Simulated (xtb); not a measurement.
# CH7GeSSi (SMILES [SiH3][C](S)[GeH3]) at GFN1-xTB

What is the energy change on altering one bond length of CH7GeSSi at GFN1-xTB? 

The calculation is run with xtb 6.7.1.

18 further runs of the same task are left out: 18 set aside as unsound or not needed.

## 1. The structure to begin with

CH7GeSSi has 11 atoms, charge 0, and is taken as a doublet. SMILES: `[SiH3][C](S)[GeH3]`. The shape comes from GFN2-xTB, which is rough for such elements, and wasn't checked as a minimum. This is one conformer, not always the lowest.

Bond lengths: Si1–C2 1.869 Å, C2–S3 1.733 Å, C2–Ge4 1.928 Å, Si1–H5 1.465 Å, Si1–H6 1.469 Å, Si1–H7 1.463 Å, S3–H8 1.344 Å, Ge4–H9 1.505 Å, Ge4–H10 1.491 Å, Ge4–H11 1.506 Å. Some angles: Si1–C2–S3 116.2°, Si1–C2–Ge4 125.8°, S3–C2–Ge4 116.9°, C2–Si1–H5 108.4°, C2–Si1–H6 111.2°, C2–Si1–H7 106.3°, C2–S3–H8 98.4°, C2–Ge4–H9 112.5°, C2–Ge4–H10 111.0°, C2–Ge4–H11 108.6°.

## 2. Energy and forces at GFN1-xTB

The input, struc.tmol:

```
$coord
     -2.418925028566      2.521745027007     -0.557960535557  si
     -0.685158001006     -0.482579360446      0.105049875268  c
     -2.396909719214     -2.838482022755      1.602695623556  s
      2.920420547519     -0.957165179384     -0.123455807722  ge
     -4.833031255514      1.889461562968     -1.756179179398  h
     -2.925182657353      3.924129681353      1.784128228782  h
     -0.791020458507      4.001721836030     -2.233561793001  h
     -0.587515852146     -4.618547340369      1.678662613766  h
      4.226637039383     -0.602917120062      2.376859725032  h
      4.056977427914      0.815171158380     -1.996306678055  h
      3.433707957490     -3.652519345460     -0.879950969932  h
$end
```

Command:

```console
$ xtb struc.tmol --uhf 1 --gfn 1 --grad | tee out.txt
```

Output:

```text
* xtb version 6.7.1
   ID    Z sym.   atoms
    1   14 si     1
    2    6 c      2
    3   16 s      3
    4   32 ge     4
    5    1 h      5-11

           -------------------------------------------------
          |                Calculation Setup                |
           -------------------------------------------------

          program call               : xtb struc.tmol --uhf 1 --gfn 1 --grad
          coordinate file            : struc.tmol
          omp threads                :                     1

           -------------------------------------------------
          |                 G F N 1 - x T B                 |
           -------------------------------------------------

      * Hamiltonian:
        H0-scaling (s, p, d)           1.850000    2.250000    2.000000
        zeta-weighting                 0.000000
      * Dispersion:
        s8                             2.400000
        a1                             0.630000
        a2                             5.000000
        s9                             0.000000
      * Repulsion:
        kExp                           1.500000
        rExp                           1.000000
      * Coulomb:
        alpha                          2.000000
        third order                    atomic
        anisotropic                    false
      * Halogen bond correction:
        rad-scale                      1.300000
        damping                        0.440000

          ...................................................
          :                      SETUP                      :
          :.................................................:
          :  # basis functions                  48          :
          :  # atomic orbitals                  45          :
          :  # shells                           25          :
          :  # electrons                        25          :
          :  # halogen bonds                     0          :
          :  max. iterations                   250          :
          :  Hamiltonian                  GFN1-xTB          :
          :  restarted?                      false          :
          :  GBSA solvation                  false          :
          :  PC potential                    false          :
          :  electronic temp.          300.0000000     K    :
          :  accuracy                    1.0000000          :
          :  -> integral cutoff          0.2500000E+02      :
          :  -> integral neglect         0.1000000E-07      :
          :  -> SCF convergence          0.1000000E-05 Eh   :
          :  -> wf. convergence          0.2000000E-04 e    :
          :  Broyden damping             0.4000000          :
          :  net charge                          0          :
          :  unpaired electrons                  1          :
          ...................................................

 iter      E             dE          RMSdq      gap      omega  full diag
   1    -13.0071695 -0.130072E+02  0.596E+00    3.33       0.0  T
   2    -13.0998618 -0.926924E-01  0.316E+00    2.87       1.0  T
   3    -13.0747887  0.250731E-01  0.204E+00    4.05       1.0  T
   4    -13.1358679 -0.610792E-01  0.588E-01    3.49       1.0  T
   5    -13.1380343 -0.216640E-02  0.215E-01    3.61       1.0  T
   6    -13.1388522 -0.817946E-03  0.791E-02    3.57       1.0  T
   7    -13.1388781 -0.259433E-04  0.266E-02    3.58       1.1  T
   8    -13.1388801 -0.191358E-05  0.742E-03    3.58       4.1  T
   9    -13.1388806 -0.556166E-06  0.232E-03    3.58      13.0  T
  10    -13.1388807 -0.112609E-06  0.868E-04    3.58      34.7  T
  11    -13.1388807 -0.766831E-08  0.498E-04    3.58      60.5  T
  12    -13.1388807 -0.581449E-08  0.513E-05    3.58     588.3  T
  13    -13.1388807 -0.370086E-10  0.201E-05    3.58    1497.0  T

   *** convergence criteria satisfied after 13 iterations ***

         #    Occupation            Energy/Eh            Energy/eV
      -------------------------------------------------------------
         1        2.0000           -0.9066717             -24.6718
       ...           ...                  ...                  ...
         7        2.0000           -0.4948669             -13.4660
         8        2.0000           -0.4766778             -12.9711
         9        2.0000           -0.4733310             -12.8800
        10        2.0000           -0.4701303             -12.7929
        11        2.0000           -0.4663495             -12.6900
        12        2.0000           -0.4402805             -11.9806
        13        1.0000           -0.3647614              -9.9257 (HOMO)
        14                         -0.2333427              -6.3496 (LUMO)
        15                         -0.2285008              -6.2178
        16                         -0.2032521              -5.5308
        17                         -0.1968801              -5.3574
        18                         -0.1789721              -4.8701
       ...                                ...                  ...
        45                          1.4169683              38.5577
      -------------------------------------------------------------
                  HL-Gap            0.1314188 Eh            3.5761 eV
             Fermi-level           -0.3507865 Eh           -9.5454 eV

 SCC (total)                   0 d,  0 h,  0 min,  0.019 sec
 SCC setup                      ...        0 min,  0.000 sec (  0.580%)
 Dispersion                     ...        0 min,  0.000 sec (  0.244%)
 classical contributions        ...        0 min,  0.000 sec (  0.058%)
 integral evaluation            ...        0 min,  0.004 sec ( 18.884%)
 iterations                     ...        0 min,  0.007 sec ( 35.568%)
 molecular gradient             ...        0 min,  0.008 sec ( 43.126%)
 printout                       ...        0 min,  0.000 sec (  1.448%)

         :::::::::::::::::::::::::::::::::::::::::::::::::::::
         ::                     SUMMARY                     ::
         :::::::::::::::::::::::::::::::::::::::::::::::::::::
         :: total energy             -13.049110147947 Eh    ::
         :: gradient norm              0.020144018969 Eh/a0 ::
         :: HOMO-LUMO gap              3.576086215703 eV    ::
         ::.................................................::
         :: SCC energy               -13.138880745569 Eh    ::
         :: -> electrostatic           0.021319000225 Eh    ::
         :: repulsion energy           0.094349565340 Eh    ::
         :: dispersion energy         -0.004578967718 Eh    ::
         :: halogen bond corr.         0.000000000000 Eh    ::
         :: add. restraining           0.000000000000 Eh    ::
         :: total charge               0.000000000000 e     ::
         :::::::::::::::::::::::::::::::::::::::::::::::::::::

           -------------------------------------------------
          |                Property Printout                |
           -------------------------------------------------

    * Orbital Energies and Occupations

         #    Occupation            Energy/Eh            Energy/eV
      -------------------------------------------------------------
         1        2.0000           -0.9066717             -24.6718
         2        2.0000           -0.6572084             -17.8836
         3        2.0000           -0.6390891             -17.3905
         4        2.0000           -0.5799585             -15.7815
         5        2.0000           -0.5532018             -15.0534
         6        2.0000           -0.4970793             -13.5262
         7        2.0000           -0.4948669             -13.4660
         8        2.0000           -0.4766778             -12.9711
         9        2.0000           -0.4733310             -12.8800
        10        2.0000           -0.4701303             -12.7929
        11        2.0000           -0.4663495             -12.6900
        12        2.0000           -0.4402805             -11.9806
        13        1.0000           -0.3647614              -9.9257 (HOMO)
        14                         -0.2333427              -6.3496 (LUMO)
        15                         -0.2285008              -6.2178
        16                         -0.2032521              -5.5308
        17                         -0.1968801              -5.3574
        18                         -0.1789721              -4.8701
        19                         -0.1732563              -4.7145
        20                         -0.1634895              -4.4488
        21                         -0.1459043              -3.9703
        22                         -0.1311971              -3.5701
        23                         -0.1072035              -2.9172
        24                         -0.0910806              -2.4784
       ...                                ...                  ...
        45                          1.4169683              38.5577
      -------------------------------------------------------------
                  HL-Gap            0.1314188 Eh            3.5761 eV
             Fermi-level           -0.3507865 Eh           -9.5454 eV

  Mulliken/CM5 charges         n(s)   n(p)   n(d)
     1      0.23206 -0.05936   1.294  1.910  0.564
     2     -0.10482 -0.04980   1.171  2.934  0.000
     3     -0.03874 -0.11603   1.924  4.092  0.022
     4      0.08884 -0.11690   1.399  2.158  0.354
     5     -0.06575  0.01921   1.066  0.000  0.000
     6     -0.06263  0.02117   1.063  0.000  0.000
     7     -0.05986  0.02551   1.060  0.000  0.000
     8      0.14886  0.21809   0.851  0.000  0.000
     9     -0.04395  0.02062   1.044  0.000  0.000
    10     -0.03809  0.02882   1.038  0.000  0.000
    11     -0.05592  0.00868   1.056  0.000  0.000

Wiberg/Mayer (AO) data.
largest (>0.10) Wiberg bond orders for each atom

 ---------------------------------------------------------------------------
     #   Z sym  total        # sym  WBO       # sym  WBO       # sym  WBO
 ---------------------------------------------------------------------------
     1  14      4.164 --     2      1.177     5      0.925     6      0.914
                             7      0.904     4      0.113     3      0.103
     2   6      3.621 --     3      1.264     1      1.177     4      1.029
     3  16      2.479 --     2      1.264     8      0.942     4      0.138
                             1      0.103
     4  32      4.093 --     2      1.029    10      0.913    11      0.910
                             9      0.908     3      0.138     1      0.113
     5   1      0.990 --     1      0.925
     6   1      0.991 --     1      0.914
     7   1      0.991 --     1      0.904
     8   1      0.989 --     3      0.942
     9   1      0.995 --     4      0.908
    10   1      0.996 --     4      0.913
    11   1      0.995 --     4      0.910
 ---------------------------------------------------------------------------

Topologies differ in total number of bonds
Writing topology from bond orders to xtbtopo.mol

 dipole moment from electron density (au)
     X       Y       Z
  -0.1150  -0.5540   0.3092  total (Debye):    1.639

           -------------------------------------------------
          | TOTAL ENERGY              -13.049110147947 Eh   |
          | GRADIENT NORM               0.020144018969 Eh/α |
          | HOMO-LUMO GAP               3.576086215703 eV   |
           -------------------------------------------------

------------------------------------------------------------------------
------------------------------------------------------------------------
 total:
 * wall-time:     0 d,  0 h,  0 min,  0.028 sec
 *  cpu-time:     0 d,  0 h,  0 min,  0.027 sec
 * ratio c/w:     0.965 speedup
 SCF:
 * wall-time:     0 d,  0 h,  0 min,  0.019 sec
 *  cpu-time:     0 d,  0 h,  0 min,  0.018 sec
 * ratio c/w:     0.948 speedup
```

Standard error:

```text
normal termination of xtb
```

Wall time 0.043 s (1 thread of Arm Neoverse N1, shared host).

(Part 1 of 2 ends here.)
